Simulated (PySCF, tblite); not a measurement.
# C₅H₈F₃PSe: geometry, infrared bands and NMR shifts

What infrared bands and NMR shifts should C₅H₈F₃PSe (`FC(F)(F)[C@@H]1CC[P@@H](=[Se])C1`) show?

Programs: tblite 0.8.0 and PySCF 2.14.0, with density-fitted response routines of our own. Each step states its level of theory. These are calculated values for one molecule in the gas phase, unless marked as measured. Atoms count from 0, in the outputs and in this text.

### Step 1. The starting structure

18 atoms, charge 0, multiplicity 1; geometry from: force field or distance geometry start.

Bonds of the start (Å): F0–C1 1.38, C1–F2 1.41, C1–F3 1.39, C1–C4 1.50, C4–C5 1.46, C5–C6 1.49, C6–P7 1.81, P7–Se8 2.04, P7–C9 1.81, C9–C4 1.48, C4–H10 1.14, C5–H11 1.12, C5–H12 1.10, C6–H13 1.11, C6–H14 1.11, P7–H15 1.41, C9–H16 1.12, C9–H17 1.11.

### Step 2. Optimising the geometry with GFN2-xTB

The job: settings as JSON, then the geometry in Å.

```
{"job": {"kind": "relax", "xc": "GFN2-xTB", "basis": "xTB"}, "charge": 0, "multiplicity": 1}
F      0.904000    -0.366500     2.023500
C      1.651400    -0.378200     0.863400
F      2.335500    -1.605600     0.760700
F      2.632500     0.602600     0.933800
C      0.842100    -0.092200    -0.367600
C      0.223600     1.231500    -0.284400
C     -1.244400     1.169900    -0.068700
P     -1.596800    -0.598400     0.114100
Se    -3.326600    -1.464800    -0.524100
C     -0.101700    -1.172100    -0.727500
H      1.611400    -0.046300    -1.201600
H      0.662100     1.783700     0.580000
H      0.448400     1.834100    -1.178400
H     -1.577900     1.772500     0.803500
H     -1.725200     1.585500    -0.976100
H     -1.605400    -0.936200     1.487300
H     -0.336600    -1.110600    -1.817800
H      0.194800    -2.202500    -0.431600
```

Run with:

```console
> OMP_NUM_THREADS=1 python probes_run.py task.json out
```

The driver reads the jobs from task.json and runs them one after another.

The program printed:

```text
step      E/eV     max force
  0    -944.20977    3.834
  1    -944.66817    1.262
  2    -944.80029    0.886
  3    -944.91543    0.930
  4    -944.97724    0.640
  5    -945.00335    0.361
  6    -945.01857    0.279
  7    -945.03037    0.246
  8    -945.03857    0.249
  9    -945.04457    0.205
 10    -945.04893    0.176
 11    -945.05239    0.153
 12    -945.05514    0.157
 13    -945.05746    0.135
 14    -945.05969    0.135
 15    -945.06174    0.126
 16    -945.06330    0.076
 17    -945.06435    0.062
 18    -945.06511    0.081
 19    -945.06578    0.082
 20    -945.06635    0.055
 21    -945.06680    0.047
 22    -945.06715    0.048
 23    -945.06746    0.054
 24    -945.06771    0.037
 25    -945.06788    0.031
 26    -945.06799    0.023
 27    -945.06808    0.023
 28    -945.06817    0.023
 29    -945.06824    0.017
 30    -945.06829    0.016
 31    -945.06834    0.017
 32    -945.06840    0.022
 33    -945.06847    0.025
 34    -945.06855    0.021
 35    -945.06862    0.022
 36    -945.06871    0.022
 37    -945.06887    0.035
 38    -945.06915    0.047
 39    -945.06966    0.063
 40    -945.07051    0.075
 41    -945.07188    0.090
 42    -945.07394    0.145
 43    -945.07747    0.196
 44    -945.08393    0.261
 45    -945.08153    0.477
 46    -945.08692    0.472
 47    -945.10272    0.171
 48    -945.10687    0.184
 49    -945.11538    0.253
 50    -945.12065    0.225
 51    -945.12956    0.231
 52    -945.13601    0.140
 53    -945.13931    0.161
 54    -945.14207    0.142
 55    -945.14462    0.122
 56    -945.14710    0.069
 57    -945.14789    0.069
 58    -945.14887    0.069
 59    -945.14957    0.062
 60    -945.15031    0.062
 61    -945.15089    0.066
 62    -945.15146    0.060
 63    -945.15208    0.056
 64    -945.15282    0.053
 65    -945.15352    0.066
 66    -945.15402    0.048
 67    -945.15436    0.044
 68    -945.15468    0.041
 69    -945.15505    0.049
 70    -945.15548    0.061
 71    -945.15590    0.047
 72    -945.15625    0.042
 73    -945.15657    0.044
 74    -945.15689    0.042
 75    -945.15726    0.046
 76    -945.15770    0.046
 77    -945.15820    0.059
 78    -945.15880    0.066
 79    -945.15948    0.072
 80    -945.16014    0.068
 81    -945.16064    0.049
 82    -945.16099    0.042
 83    -945.16126    0.040
 84    -945.16154    0.052
 85    -945.16177    0.041
 86    -945.16196    0.027
 87    -945.16210    0.024
 88    -945.16223    0.025
 89    -945.16237    0.032
 90    -945.16254    0.029
 91    -945.16270    0.030
 92    -945.16283    0.024
 93    -945.16293    0.017
 94    -945.16301    0.018
 95    -945.16308    0.019
 96    -945.16314    0.019
 97    -945.16321    0.017
 98    -945.16328    0.019
 99    -945.16337    0.023
100    -945.16345    0.023
101    -945.16352    0.020
102    -945.16358    0.018
103    -945.16363    0.020
104    -945.16368    0.018
105    -945.16374    0.016
106    -945.16378    0.015
107    -945.16383    0.015
108    -945.16387    0.017
109    -945.16391    0.015
110    -945.16395    0.016
111    -945.16400    0.017
112    -945.16406    0.016
113    -945.16410    0.016
114    -945.16414    0.015
115    -945.16417    0.011
116    -945.16419    0.007
```

The steps of the relaxation: (not every step is listed)

| step | energy from step 0 (eV) | largest force (eV/Å) |
| --- | --- | --- |
| 0 | 0.0000 | 3.8340 |
| 1 | -0.4584 | 1.2621 |
| 2 | -0.5905 | 0.8861 |
| 3 | -0.7057 | 0.9301 |
| 4 | -0.7675 | 0.6397 |
| 5 | -0.7936 | 0.3611 |
| 6 | -0.8088 | 0.2789 |
| 7 | -0.8206 | 0.2456 |
| 8 | -0.8288 | 0.2488 |
| 18 | -0.8553 | 0.0815 |
| 28 | -0.8584 | 0.0229 |
| 38 | -0.8594 | 0.0466 |
| 48 | -0.8971 | 0.1843 |
| 58 | -0.9391 | 0.0690 |
| 68 | -0.9449 | 0.0405 |
| 78 | -0.9490 | 0.0660 |
| 88 | -0.9525 | 0.0253 |
| 98 | -0.9535 | 0.0192 |
| 108 | -0.9541 | 0.0166 |
| 111 | -0.9542 | 0.0167 |
| 112 | -0.9543 | 0.0163 |
| 113 | -0.9543 | 0.0163 |
| 114 | -0.9544 | 0.0149 |
| 115 | -0.9544 | 0.0107 |
| 116 | -0.9544 | 0.0068 |

Close pairs (by a distance rule), those that changed most:

| bond | before (Å) | after (Å) | change (Å) |
| --- | --- | --- | --- |
| C4–C5 | 1.463 | 1.534 | +0.071 |
| C1–F2 | 1.409 | 1.341 | -0.068 |
| C1–F3 | 1.389 | 1.339 | -0.050 |
| C4–C9 | 1.479 | 1.528 | +0.049 |
| C5–C6 | 1.485 | 1.530 | +0.045 |
| P7–C9 | 1.809 | 1.854 | +0.044 |
| C4–H10 | 1.136 | 1.095 | -0.041 |
| C6–P7 | 1.812 | 1.852 | +0.039 |

The end geometry stands in the next job.

### Step 3. Harmonic vibrations with GFN2-xTB

The job: settings as JSON, then the geometry in Å.

```
{"job": {"kind": "ir", "xc": "GFN2-xTB", "basis": "xTB"}, "charge": 0, "multiplicity": 1}
F      0.694876    -0.443572     1.901530
C      1.592798    -0.270247     0.918047
F      2.391568    -1.347354     0.948813
F      2.348343     0.778054     1.269944
C      0.946796    -0.092725    -0.449085
C      0.189274     1.238131    -0.545906
C     -1.108792     1.126368     0.255728
P     -1.668525    -0.622879     0.021201
Se    -3.353089    -0.947953    -1.144065
C     -0.062445    -1.213644    -0.690868
H      1.766354    -0.124286    -1.174181
H      0.804878     2.068396    -0.196679
H     -0.048110     1.406698    -1.598209
H     -0.959245     1.335943     1.316297
H     -1.874477     1.803519    -0.126241
H     -1.693694    -1.161481     1.306359
H     -0.224572    -1.358923    -1.762490
H      0.249303    -2.167727    -0.261852
```

The program printed:

```text
mode    cm-1     km/mol
  1      42.4      2.32
  2      63.1      6.64
  3     108.4      7.11
  4     118.4      3.47
  5     203.7      0.14
  6     237.8      1.39
  7     248.1      1.61
  8     311.8      3.74
  9     355.9      6.43
 10     411.5      2.76
 11     471.9      8.46
 12     508.1     12.83
 13     529.6     17.01
 14     554.6     15.55
 15     660.5     42.27
 16     684.3     25.93
 17     712.0     29.81
 18     726.5     20.74
 19     790.1     36.52
 20     808.8     56.56
 21     830.1     13.10
 22     898.4    261.18
 23     939.0     39.10
 24     948.4     37.48
 25    1011.1     14.46
 26    1035.9    187.65
 27    1062.0    139.05
 28    1079.7    173.18
 29    1100.0     24.63
 30    1118.5    143.96
 31    1139.3     22.89
 32    1199.7     70.80
 33    1207.8      9.14
 34    1235.9     12.77
 35    1255.7      8.08
 36    1304.8     16.28
 37    1325.3     11.03
 38    1422.2      6.45
 39    1434.3      8.82
 40    1473.0      7.00
 41    2239.7    200.01
 42    2953.5     13.31
 43    2959.3      2.82
 44    2970.2      2.32
 45    2976.1      2.53
 46    2982.7      3.42
 47    2989.0     22.60
 48    2999.8     11.52
```

The strongest bands and the atoms that carry them (share of the mass-weighted mode):

| cm⁻¹ | km/mol | atoms |
| --- | --- | --- |
| 809 | 56.6 | H15 44 % |
| 898 | 261.2 | H15 43 %, C9 12 %, H17 10 % |
| 1036 | 187.7 | C1 42 %, H10 13 %, H16 13 % |
| 1062 | 139.1 | C1 35 %, H17 12 %, H16 10 % |
| 1080 | 173.2 | C1 40 %, F3 11 % |
| 1118 | 144.0 | C1 29 %, H13 15 %, C5 10 %, H14 10 % |
| 1200 | 70.8 | C1 35 %, H10 24 %, C4 10 % |
| 2240 | 200.0 | H15 97 % |

### Step 4. NMR shieldings: PBE0/pcSseg-1

Same as in step 3 but for these lines:

```diff
@@ -1,2 +1,2 @@
-{"job": {"kind": "ir", "xc": "GFN2-xTB", "basis": "xTB"}, "charge": 0, "multiplicity": 1}
+{"job": {"kind": "nmr", "xc": "PBE0", "basis": "pcSseg-1"}, "charge": 0, "multiplicity": 1}
 F      0.694876    -0.443572     1.901530
```

Level: GIAO PBE0/pcSseg-1 NMR shielding, non-relativistic, gas phase.

The program printed:

```text
coarse grid: 75320 points
cycle   1  E = -3236.4256212615  dE =  6.547e-01  |g| = 1.093e+00  |ddm| = 4.018e+00
cycle   2  E = -3236.2836774778  dE =  1.419e-01  |g| = 1.352e+00  |ddm| = 1.828e+00
cycle   3  E = -3236.5833654252  dE = -2.997e-01  |g| = 2.174e-01  |ddm| = 1.213e+00
cycle   4  E = -3236.5893448484  dE = -5.979e-03  |g| = 7.495e-02  |ddm| = 2.548e-01
cycle   5  E = -3236.5904090949  dE = -1.064e-03  |g| = 2.337e-02  |ddm| = 1.286e-01
cycle   6  E = -3236.5905678021  dE = -1.587e-04  |g| = 3.884e-03  |ddm| = 4.338e-02
cycle   7  E = -3236.5905715619  dE = -3.760e-06  |g| = 1.417e-03  |ddm| = 6.181e-03
final grid: 158832 points
cycle   8  E = -3236.5906842597  dE =  2.321e-07  |g| = 1.900e-03  |ddm| = 4.363e-03
cycle   9  E = -3236.5906835580  dE =  7.017e-07  |g| = 2.573e-03  |ddm| = 4.354e-03
cycle  10  E = -3236.5906851019  dE = -1.544e-06  |g| = 1.290e-04  |ddm| = 2.561e-03
cycle  11  E = -3236.5906851055  dE = -3.662e-09  |g| = 2.868e-05  |ddm| = 1.839e-04
cycle  12  E = -3236.5906851057  dE = -1.255e-10  |g| = 6.508e-06  |ddm| = 3.208e-05
converged SCF energy = -3236.5906851057

GIAO shielding tensors (ppm)
atom      isotropic    diamagn.    paramagn.     s11        s22        s33       span
  0 F      256.863     477.437    -220.574    182.213    260.735    327.643    145.430
  1 C       50.121     243.864    -193.743     44.243     46.938     59.182     14.938
  2 F      255.354     472.457    -217.102    167.484    250.415    348.165    180.680
  3 F      264.213     473.091    -208.878    174.167    274.384    344.089    169.921
  4 C      137.911     253.261    -115.350    123.185    139.869    150.680     27.495
  5 C      158.150     248.306     -90.156    133.470    163.519    177.461     43.991
  6 C      149.894     254.428    -104.533    115.326    156.183    178.175     62.849
  7 P      301.743     962.297    -660.554    171.202    289.618    444.410    273.209
  8 Se    2162.052    2998.826    -836.774   2031.588   2177.119   2277.450    245.862
  9 C      145.744     254.795    -109.051    113.939    147.317    175.976     62.037
 10 H       28.797      31.290      -2.493     25.204     26.445     34.743      9.539
 11 H       29.278      30.460      -1.182     24.030     27.401     36.404     12.374
 12 H       29.483      31.024      -1.541     24.842     27.430     36.177     11.335
 13 H       29.094      30.893      -1.798     25.037     27.751     34.495      9.457
 14 H       29.881      29.889      -0.008     25.131     28.620     35.891     10.761
 15 H       24.051      27.445      -3.394     18.004     23.038     31.111     13.107
 16 H       29.831      31.032      -1.201     24.710     29.437     35.345     10.635
 17 H       28.881      30.521      -1.640     24.287     28.872     33.483      9.195
```

Wall time 57 s (1 thread of Intel Xeon Platinum 8375C at 2.90GHz, shared host); peak memory 1.1 GiB.

Shifts follow as δ = σ(reference) − σ, with reference shieldings (ppm) from runs at the same level and on the same kind of geometry: ¹H TMS 31.72, ¹³C TMS 186.9, ¹⁹F CFCl3 170.9, ³¹P H3PO4 318.4, ⁷⁷Se Me2Se 1758. The references are single molecules in the gas phase, so shifts against H2O, NH3, PH3, H3PO4 or CFCl3 are not on the usual liquid scales and can be off by tens of ppm. Atoms listed in one row are averaged.

| atoms | environment | σ (ppm) | δ (ppm) |
| --- | --- | --- | --- |
| C1 | CF3 carbon | 50.1 | 136.8 |
| C4 | sp3 CH in a ring | 137.9 | 49.0 |
| C9 | sp3 CH2 bonded to P | 145.7 | 41.2 |
| C6 | sp3 CH2 bonded to P | 149.9 | 37.0 |
| C5 | sp3 CH2 in a ring | 158.2 | 28.8 |
| H15 | hydrogen on a phosphorus bonded to 2 C, Se, in a 5-membered ring | 24.05 | 7.67 |
| H10 | hydrogen on an sp3 CH in a ring | 28.80 | 2.92 |
| H17 | hydrogen on an sp3 CH2 bonded to P | 28.88 | 2.84 |
| H13 | hydrogen on an sp3 CH2 bonded to P | 29.09 | 2.62 |
| H11 | hydrogen on an sp3 CH2 in a ring | 29.28 | 2.44 |
| H12 | hydrogen on an sp3 CH2 in a ring | 29.48 | 2.23 |
| H16 | hydrogen on an sp3 CH2 bonded to P | 29.83 | 1.89 |
| H14 | hydrogen on an sp3 CH2 bonded to P | 29.88 | 1.84 |
| F0, F2, F3 | fluorine of a CF3 group | 258.8 | -87.9 |
| P7 | phosphorus bonded to 2 C, Se, H, in a 5-membered ring | 301.7 | 16.6 |
| Se8 | selenium bonded to P | 2162 | -404 |

The run also stored atomic charges by several schemes (e):

| atoms | Mulliken | IAO | Hirshfeld | ESP fit |
| --- | --- | --- | --- | --- |
| F0, F2, F3 | -0.27 | -0.28 | -0.08 | -0.18 |
| C1 | 0.87 | 0.80 | 0.26 | 0.48 |
| C4 | -0.44 | -0.16 | -0.05 | 0.00 |
| C5 | -0.16 | -0.26 | -0.07 | -0.21 |
| C6 | -0.41 | -0.49 | -0.11 | 0.12 |
| P7 | 0.47 | 0.86 | 0.29 | -0.16 |
| Se8 | -0.44 | -0.55 | -0.32 | -0.28 |
| C9 | -0.36 | -0.49 | -0.11 | -0.18 |

Mayer bond orders: F0–C1 0.97, C1–F2 1.00, C1–F3 1.00, C1–C4 0.95, C4–C5 1.00, C5–C6 1.01, C6–P7 0.89, P7–Se8 1.58, P7–C9 0.88, C9–C4 0.99.

Ring of atoms C4, C5, C6, P7, C9: NICS(0) -5.5, NICS(1) -3.9, NICS(1)zz -6.6 ppm (means of both faces).

The two faces differ (NICS(1)zz -2.2 and -10.9 ppm).

### Step 5. Summary of results

| quantity | value |
| --- | --- |
| strongest single infrared mode (GFN2-xTB) | 898 cm⁻¹, 261 km/mol |
| zero-point energy (GFN2-xTB) | 78.1 kcal/mol |
| ¹³C shifts against TMS (PBE0/pcSseg-1) | 136.8, 49.0, 41.2, 37.0, 28.8 ppm |
| ¹H shifts against TMS (PBE0/pcSseg-1) | 7.67, 2.92, 2.84, 2.62, 2.44, 2.23, 1.89, 1.84 ppm |
| ¹⁹F shifts against CFCl3 (PBE0/pcSseg-1, means over atoms taken as alike) | -87.9 ppm |
| ³¹P shifts against H3PO4 (PBE0/pcSseg-1) | 16.6 ppm |
| ⁷⁷Se shifts against Me2Se (PBE0/pcSseg-1) | -404 ppm |

The optimisation took 116 steps and gained 0.954 eV; among the close pairs (by a distance rule), C4–C5 changed most, from 1.463 to 1.534 Å. All 48 modes are real, so the xTB geometry is a minimum. The strongest single mode, at 898 cm⁻¹, has its largest shares on H15, C9 and H17 (the list is cut at 3 atoms). GFN2-xTB is a fitted tight-binding method: band positions and strengths are rough. Its intensities can rank the bands wrongly. At PBE0/pcSseg-1: The widest tensor belongs to P7: span 273 ppm, with a paramagnetic part of -661 ppm. Spin-orbit coupling is left out, which matters for shieldings and couplings at and beside the heavy atoms.
